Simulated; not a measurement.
# TiCl+ (singlet): from Hartree-Fock to the top rungs, def2-SVP

An exercise on one series of results from a longer session: the logs are not shown, and one member is left open.

The runs use an electronic-structure code, Gaussian basis; def2-SVP, core rule «outside noble gas», up to 14 orbitals frozen.

To be run: UHF; CCSD(T) on RHF; CCSD(T) on UHF; CISD; CCSDT(Q) on RHF; CCSDT(Q) on UHF.

25 further runs of the same task are left out: 10 for a known fault of the program, 6 that didn't finish, 9 set aside as unsound or not needed.

## The system

The geometry is a PBE0/def2-TZVP stationary point (not a proven minimum) of the parent state, kept for this charge and spin.

2 atoms, charge 1, spin multiplicity 1.

Atoms are counted from 1 here; the program's logs count them from 0.

Bond lengths: Ti1–Cl2 2.208 Å.

Set-up of the first run:

in.yaml

```yaml
crystal:
  periodic: [false, false, false]
  atoms:
    - {symbol: Ti, position_ang: [0.000000, 0.000000, 0.000000]}
    - {symbol: Cl, position_ang: [0.000000, 0.000000, 2.208423]}
basis:
  gaussian: {orbitals: def2-SVP}
total_charge: 1
magnetization: {spin_polarized: true, initial_magnetization: 0}
hamiltonian: {xc: hf}
output: {orbitals: {seedname: orbitals}}
```

Started as:

```sh
$ dft run in.yaml --threads 1 --pin off --events-out ev --progress --plain --max-ram 2393MiB
```

Steps of the session up to this table: UHF; CCSD(T) on RHF; CCSD(T) on UHF; CISD; CCSDT(Q) on RHF; CCSDT(Q) on UHF.

One of the session's tables, all rows but one given; the rest of the session is left out.

It belongs to the step «Misses and costs». 

| method | from RCCSDT(Q) (meV) |
| --- | --- |
| RHF | +5729.2 |
| UHF | +4612.2 |
| RMP2 | +1188.1 |
| UMP2 | +279.5 |
| RCCSD | +366.6 |
| UCCSD | -561.0 |
| RCCSD(T) | ? |
| UCCSD(T) | -781.9 |
| RCCSDT | +61.8 |
| UCCSDT | -842.8 |
| RCCSDT(Q) | 0 |
| UCCSDT(Q) | -883.9 |

Estimate the missing values for RCCSD(T).

**Answer.** from RCCSDT(Q) (meV): +129.7. In the column «from RCCSDT(Q) (meV)» it lies between RCCSDT (+61.8) and UMP2 (+279.5).

Not comparable, so not listed: CISD (they don't share determinant, frozen orbitals or solution with the rows shown, or repeat one).

Caveats from the session: The determinant is far from a pure spin state, so its energy mixes those of several spin states (harmless only where they are near-degenerate, as at dissociation). The program flags UCCSD(T), UCCSDT(Q) as in doubt, so those rows may rest on another solution; read them beside their warnings. Warnings: restricted reference is unstable; spin contamination; large T1 diagnostic. Restricted and unrestricted rows rest on different reference determinants; where their highest levels disagree by more than a few hundredths of an eV, they describe different states and don't form one ladder. Warnings in the runs' records: large orbital response.

Run times: 6 timed runs behind this (inputs of 2 atoms) needed 2.2 s to 3 min of wall time each (median 18 s), on one thread of Arm Neoverse V2. Among them: CCSD(T)/def2-SVP (2 runs), 14 to 66 s each; CCSDT(Q)/def2-SVP (2 runs), 22 s to 3 min each. The times give a sense of scale, and aren't a controlled comparison. The hosts were shared, so the times are rough. The program was a development build.
